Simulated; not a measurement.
# Zr3Ti2N5: one candidate of a structure search, part 4 of 4

The task: take a trial cell of Zr3Ti2N5 to zero force and stress.

DFT PBE, scalar-relativistic, plane waves, PAW.

## (5) Changing settings: occupations.method methfessel_paxton, occupations.width 0.05, preconditioner kerker_dos

input.yaml

```yaml
crystal:
  lattice:
    - [1.5796884677, 0.9120335621, 12.8677097722]
    - [-1.5796884677, 0.9120335621, 12.8677097722]
    - [0.0, -1.8240671241, 12.8677097722]
  atoms:
    - { symbol: Zr, position: [0.096427056, 0.096427056, 0.096427056] }
    - { symbol: Zr, position: [0.903572944, 0.903572944, 0.903572944] }
    - { symbol: Zr, position: [0.5, 0.5, 0.5] }
    - { symbol: Ti, position: [0.6971346549, 0.6971346549, 0.6971346549] }
    - { symbol: Ti, position: [0.3028653451, 0.3028653451, 0.3028653451] }
    - { symbol: "N", position: [0.3947722739, 0.3947722739, 0.3947722739] }
    - { symbol: "N", position: [0.0, 0.0, 0.0] }
    - { symbol: "N", position: [0.6052277261, 0.6052277261, 0.6052277261] }
    - { symbol: "N", position: [0.2019923787, 0.2019923787, 0.2019923787] }
    - { symbol: "N", position: [0.7980076213, 0.7980076213, 0.7980076213] }
basis:
  ecutwfc: 420
kpoints:
  mp_grid: { grid: [12, 12, 12] }
hamiltonian:
  xc: pbe
scf:
  occupations: { method: methfessel_paxton, width: 0.05 }
  mixing: { preconditioner: kerker_dos }
output:
  forces: true
  eigenvalues: true
  stress: true
```

Command:

```console
$ dft run input.yaml --threads 4 --pin off --max-ram 8192MiB --backend cpu --events-out ev --progress --plain --runs-dir out
```

Log, cut to the lines that bear on the results:

```text
Warning: RAYON_NUM_THREADS=4 ignored (pool sized by the plan → 4); use --threads N
[...]
Pseudopotentials: kind: paw
Pseudopotential: Zr, paw, valence charge 12, recommended cutoff 420 eV (normal), Zr.paw
Pseudopotential: Ti, paw, valence charge 12, recommended cutoff 420 eV (normal), Ti.paw
Pseudopotential: N, paw, valence charge 5, recommended cutoff 420 eV (normal), N.paw
Functional definition: PBE
[...]
Crystal: 10 atoms, lattice volume = 111.233 Å³
[...]
  atom   5  Ti     0.00000000    -0.00000000    -0.00083457
  atom   6  N      0.00000000     0.00000000     0.00034018
  atom   7  N     -0.00000000     0.00000000    -0.00000000
  atom   8  N      0.00000000    -0.00000000    -0.00034018
[...]
--- Stress (GPa, compression-positive) ---
        0.033894       0.000000       0.000000
        0.000000       0.033894      -0.000000
        0.000000      -0.000000      -0.120133
  P = ⅓ Tr σ = -0.0174 GPa (-0.174 kbar)
--- Band table (eV; the first three rows and the last of 189) ---
[...]
```

Run time: 16 s. Hardware: 4 threads of Arm Neoverse V1, shared host; peak memory 1 GiB.

| run | ending | energy change | pressure (GPa) | gap (eV) | force (eV/Å) | cycles | time |
| --- | --- | --- | --- | --- | --- | --- | --- |
| step 4 | converged | 0 | 0.0 | 0.00 | 0.00 | - | 1.8 min |
| variant | converged | 0.0 meV/atom (σ→0) | 0.0 | 0.00 | 0.00 | 8 | 16 s |

Changing the smearing and mixing leaves the energy as it was (0.0 meV/atom).

## (6) Outcome

The summary covers parts 1 to 4. Changes of volume or cell count from the first structure of part 1.

| quantity | value |
| --- | --- |
| symmetry at the end (tolerance 0.05 Å) | space group R-3m (No. 166) |
| conventional cell | a = 3.159 Å, b = 3.159 Å, c = 38.603 Å, α = 90.00°, β = 90.00°, γ = 120.00° |
| volume | 11.12 Å³/atom |
| energy over the elements (uncorrected; H, N, O, F and Cl as molecules) | -1.68 eV/atom |
| gap on the mesh | none (metal) |

The space group R-3m (No. 166) is kept, and the volume per atom shrinks by 14.9 % from the first guess. It lies below the elements, which doesn't yet make it stable: competing phases were not computed in this session. No finished test with a distortion of lower symmetry is shown, so the end may be a saddle point. A spin-polarised run here lost its starting moments, which speaks against magnetism, though one start doesn't rule it out. Other magnetic orders were not searched.
